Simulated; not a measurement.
Debugging an active-space calculation of BrGaH₂, SMILES [GaH2][Br] (the Python package of the program (0.2.0)).

`brgah2.py`
```python
'''Active-space calculation on BrGaH2.'''

import dft as az

geometry_ang = [
    ('Ga', (0.073, -0.0722, -0.2379)),
    ('Br', (1.8472, -0.451, 0.9761)),
    ('H', (-1.1987, -0.7018, 0.4066)),
    ('H', (-0.666, 1.1647, -1.1652)),
]
mol = az.Crystal.molecule()
for symbol, xyz in geometry_ang:
    mol = mol.atom(symbol, xyz)

model = mol.calculation()
model = model.basis(gaussian='def2-SVP')
model = model.correlation(active_electrons=4, active_orbitals=4)
for method in [None, 'sc_nevpt2', 'fic_mrcisd_q']:
    data = (model if method is None else model.correlation(method)).run(outdir='tmp', threads=1, pin='off').report
    space = data['configurations']
    state = space['states'][0]
    print(method or 'casscf', f'total {data["free_energy_ev"] / 27.211386246:.6f} Ha, active-space state {state["energy"]["hartree"]:.6f} Ha, mean field {data["reference_energy_ev"] / 27.211386246:.6f} Ha')
    print('  determinants', state['n_determinants'], ' natural occupations', [round(n, 3) for n in space['natural_occupations']])
```

```console
$ python brgah2.py
Traceback (most recent call last):
  File "brgah2.py", line 19, in <module>
    data = (model if method is None else model.correlation(method)).run(outdir='tmp', threads=1, pin='off').report
           ~~~~~~~~~~~~~~~~~~~~~~~~~~~~~~~~~~~~~~~~~~~~~~~~~~~~~~~~~~~~^^^^^^^^^^^^^^^^^^^^^^^^^^^^^^^^^^^^
TypeError: Calculation.run() got an unexpected keyword argument 'outdir'
$ echo $?
1
```

Find the fault and give the corrected script.

The fault: run() has no such keyword. The change:

```diff
--- before
+++ after
@@ -18,3 +18,3 @@
 for method in [None, 'sc_nevpt2', 'fic_mrcisd_q']:
-    data = (model if method is None else model.correlation(method)).run(outdir='tmp', threads=1, pin='off').report
+    data = (model if method is None else model.correlation(method)).run(threads=1, pin='off').report
     space = data['configurations']
```

With that change:

```console
$ python brgah2.py
casscf total -4496.312756 Ha, active-space state -4496.312756 Ha, mean field -4496.280361 Ha
  determinants 36  natural occupations [1.98, 1.958, 0.042, 0.02]
sc_nevpt2 total -4496.727358 Ha, active-space state -4496.312695 Ha, mean field -4496.280361 Ha
  determinants 36  natural occupations [1.98, 1.958, 0.042, 0.02]
fic_mrcisd_q total -4496.730469 Ha, active-space state -4496.312695 Ha, mean field -4496.280361 Ha
  determinants 36  natural occupations [1.98, 1.958, 0.042, 0.02]
```

Total energies depend on the basis set; only differences at equal settings carry meaning. The geometry is a force-field or estimated start, not a minimum of this method, and the basis set is short of its limit. The active space starts as a window about the frontier orbitals and is then optimised, not chosen by chemistry. It ran for 19 s on 1 thread of Arm Neoverse V2 (shared host), peak memory 0.24 GiB.
